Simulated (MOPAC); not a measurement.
**CaBr (SMILES [Ca][Br]): PM3**

What is the vertical ionisation energy of CaBr at PM3? 

The calculation is run with MOPAC 23.2.5.

10 further runs of the same task are left out: 10 set aside as unsound or not needed.

## 1. The structure to begin with

CaBr: 2 atoms, total charge 0, spin state doublet. SMILES: `[Ca][Br]`. Geometry: optimised at PM3.

Bond lengths: Ca1–Br2 2.604 Å.

## 2. The harmonic vibrations at PM3

run.mop

```
PM3 FORCE THERMO(200,600,200) UHF THREADS=1 AUX(PRECISION=6)
CaBr

Ca -0.011979 1 -0.014555 1 0.022308 1
Br 0.006654 1 -0.002929 1 2.626516 1
```

Run with:

```bash
$ mopac run.mop
```

run.out, shortened:

```text
MOPAC v23.2.5
PM3 CALCULATION RESULTS
[...]
           Empirical Formula: Ca Br  =     2 atoms
      MOLECULAR POINT GROUP   :   C*v
[...]
 DIPOLE           X         Y         Z       TOTAL
 POINT-CHG.    -7.690     0.000     0.000     7.690
 HYBRID         1.830    -0.000     0.000     1.830
 SUM           -5.860    -0.000     0.000     5.860
          GRADIENT NORM =   0.02052
[...]
          ZERO POINT ENERGY       0.368 KCAL/MOL
[...]
 FREQUENCY           257.72         Ca1 -- Br2        +100.0% (100.0%)    100.0%
[...]
   TEMP. (K)   PARTITION FUNCTION   H.O.F.    ENTHALPY  HEAT CAPACITY ENTROPY
                                   KCAL/MOL   CAL/MOLE    CAL/K/MOL  CAL/K/MOL
 298.00  VIB.     0.1405D+01                   298.2616     1.7495     1.6763
         ROT.     0.2224D+04                   592.1869     1.9872    17.3029
         INT.     0.3125D+04                   890.4484     3.7367    18.9792
         TRA.     0.1271D+28                  1480.4672     4.9680    40.2588
         TOT.                      -24.621    2370.9156     8.7047    59.2380
 200.00  VIB.     0.1186D+01                   136.8258     1.5039     1.0226
         ROT.     0.1493D+04                   397.4409     1.9872    16.5105
[...]
           FORCE CONSTANT IN CARTESIAN COORDINATES (Millidynes/A)
    ATOM   CHEMICAL       X               Y               Z
   NUMBER   SYMBOL  FORCE CONSTANT  FORCE CONSTANT  FORCE CONSTANT
      1      Ca        1.044531        0.000626        0.000626
      2      Br        1.044531        0.000626        0.000626
[...]
 * JOB ENDED NORMALLY *
[...]
```

Run time: 0.04 s. Hardware: 1 thread of Arm Neoverse N1, shared host.

## 3. The singlet cation: the energy at PM3

mol.mop

```
1SCF CHARGE=1 DISP PM3 AUX(PRECISION=9) THREADS=1
BrCa energy

Ca -0.011979 1 -0.014555 1 0.022308 1
Br 0.006654 1 -0.002929 1 2.626516 1
```

Run with:

```bash
$ mopac mol.mop
```

mol.out, shortened:

```text
MOPAC v23.2.5
PM3 CALCULATION RESULTS
[...]
           Empirical Formula: Ca Br  =     2 atoms
      MOLECULAR POINT GROUP   :   C*v
[...]
     SCF FIELD WAS ACHIEVED
[...]
                              SUM =        144.61990 KCAL/MOL = FINAL HEAT OF FORMATION
          TOTAL ENERGY            =       -367.22509 EV
          ELECTRONIC ENERGY       =       -434.77256 EV
          CORE-CORE REPULSION     =         67.54747 EV
          COSMO AREA              =        107.76 SQUARE ANGSTROMS
          COSMO VOLUME            =         97.52 CUBIC ANGSTROMS
          IONIZATION POTENTIAL    =         15.635730 EV
          HOMO LUMO ENERGIES (EV) =        -15.636 -7.310
          NO. OF FILLED LEVELS    =          4
          MOLECULAR WEIGHT        =        119.9840         POINT GROUP:  C*v
[...]
                             CARTESIAN COORDINATES
   1   Ca       -0.011979000    -0.014555000     0.022308000
   2   Br        0.006654000    -0.002929000     2.626516000
           Empirical Formula: Ca Br  =     2 atoms
      MOLECULAR POINT GROUP   :   C*v
[...]
              NET ATOMIC CHARGES AND DIPOLE CONTRIBUTIONS
  ATOM NO.   TYPE          CHARGE      No. of ELECS.   s-Pop       p-Pop
    1         Ca           1.534200        0.4658     0.17147     0.29433
    2         Br          -0.534200        7.5342     1.76854     5.76566
 DIPOLE           X         Y         Z       TOTAL
 POINT-CHG.    -0.107    -0.067   -15.012    15.013
 HYBRID        -0.016    -0.010    -2.202     2.202
 SUM           -0.123    -0.077   -17.214    17.214
[...]
 * JOB ENDED NORMALLY *
[...]
```

It took 0.04 s on 1 thread of Arm Neoverse N1, shared host.

## 4. Summary of results

At PM3:

| quantity | value |
| --- | --- |
| run 2, PM3: heat of formation | -24.6 kcal/mol |
| run 2, PM3: harmonic wavenumber | 258 cm⁻¹ |
| run 2, PM3: zero-point energy | 1.5 kJ/mol |
| singlet cation: total energy | -13.49527 Eh |
| singlet cation: HOMO energy | -15.64 eV |
| singlet cation: LUMO energy | -7.31 eV |
| singlet cation: HOMO–LUMO gap | 8.33 eV |
| singlet cation: heat of formation | 144.6 kcal/mol |
| vertical ionisation energy (to the singlet cation) | 7.339 eV |

In words: Removing an electron at fixed nuclei costs 7.34 eV (169 kcal/mol). Only the singlet of the ionised species was computed; a triplet could lie lower. The one mode (run 2, PM3) is real, so the shape is a minimum at this level.
